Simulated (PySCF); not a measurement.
# B3LYP/STO-3G run of SnH2 (SMILES [H][Sn][H])

What is the vertical singlet–triplet gap of SnH2 at B3LYP/STO-3G? The job is set up through a Python script.

The calculation is run with PySCF 2.14.0.

10 further runs of the same task are left out: 1 that didn't finish, 9 set aside as unsound or not needed.

### 1 The system as given

The species is SnH2 (3 atoms), meant as a singlet with charge 0. SMILES: `[H][Sn][H]`. The shape comes from GFN2-xTB, which is rough for such elements, and wasn't checked as a minimum.

Bond lengths: Sn1–H2 1.800 Å, Sn1–H3 1.800 Å. Angles: H2–Sn1–H3 87.0°.

### 2 A single-point energy at B3LYP/STO-3G

Contents of run.py:

```python
from pyscf import gto, dft

mol = gto.Mole()
mol.atom = [
    ('Sn', (0.005160, -0.008860, -0.870070)),
    ('H', (1.236480, -0.017770, 0.442810)),
    ('H', (-1.241640, 0.026630, 0.427260)),
]
mol.verbose = 3
mol.max_memory = 1860
mol.spin = 0
mol.basis = 'sto-3g'
mol.build()

mf = dft.RKS(mol, xc='b3lyp')
mf.grids.level = 5
mf.conv_tol = 1e-10
mf.kernel()
if not mf.converged:
    mf = mf.newton().run(mf.mo_coeff, mf.mo_occ)

etot = mf.e_tot
print('E = %.10f Eh' % etot)
```

Launch:

```sh
OMP_NUM_THREADS=1 python run.py
```

What it wrote:

```text
converged SCF energy = -5966.43130739212
E = -5966.4313073921 Eh
```

Run time: 1.3 s. Hardware: 1 thread of AMD EPYC 9R45 (Zen 5), shared host; peak memory 0.22 GiB.

### 3 The triplet, same level

Contents of calc.py:

```python
from pyscf import gto, dft

mol = gto.M(
    atom=[
    ('Sn', (0.005160, -0.008860, -0.870070)),
    ('H', (1.236480, -0.017770, 0.442810)),
    ('H', (-1.241640, 0.026630, 0.427260)),
],
    spin=2,
    basis='sto-3g',
    verbose=3,
    max_memory=1860,
)

myscf = dft.UKS(mol, xc='b3lyp')
myscf.conv_tol = 1e-10
myscf.grids.level = 5
myscf.kernel()
if not myscf.converged:
    myscf = myscf.newton().run(myscf.mo_coeff, myscf.mo_occ)

e_tot = myscf.e_tot
print('Final energy', e_tot)
```

Launch:

```sh
OMP_NUM_THREADS=1 python calc.py
```

What it wrote:

```text
WARN: HOMO -0.40933480594529 >= LUMO -0.50877846376529

converged SCF energy = -5966.37961968408  <S^2> = 2.0005358  2S+1 = 3.0003572
Final energy -5966.379619684077
```

Wall time 1.9 s (1 thread of AMD EPYC 9R45 (Zen 5), shared host); peak memory 0.22 GiB.

### 4 Outcome

At B3LYP/STO-3G:

```
                                        quantity           value
                           singlet: total energy  -5966.43131 Eh
                          singlet: dipole moment          0.01 D
                            singlet: HOMO energy        -2.96 eV
                            singlet: LUMO energy         0.32 eV
                          singlet: HOMO–LUMO gap         3.28 eV
                           triplet: total energy  -5966.37962 Eh
                          triplet: dipole moment          1.81 D
     triplet: HOMO energy (highest over α and β)        -1.57 eV
      triplet: LUMO energy (lowest over α and β)        -1.14 eV
                                   triplet: ⟨S²⟩           2.001
vertical energy of the triplet above the singlet        1.406 eV
```

At this shape the triplet lies 1.41 eV (136 kJ/mol) above the singlet. In a minimal basis such a difference can be off by several eV, whatever the method. Mulliken charges (singlet) run from -0.19 on H2 to +0.38 on Sn1. Relativity is left out (singlet) although the molecule holds a heavy atom. Relativity is left out (triplet) although the molecule holds a heavy atom.
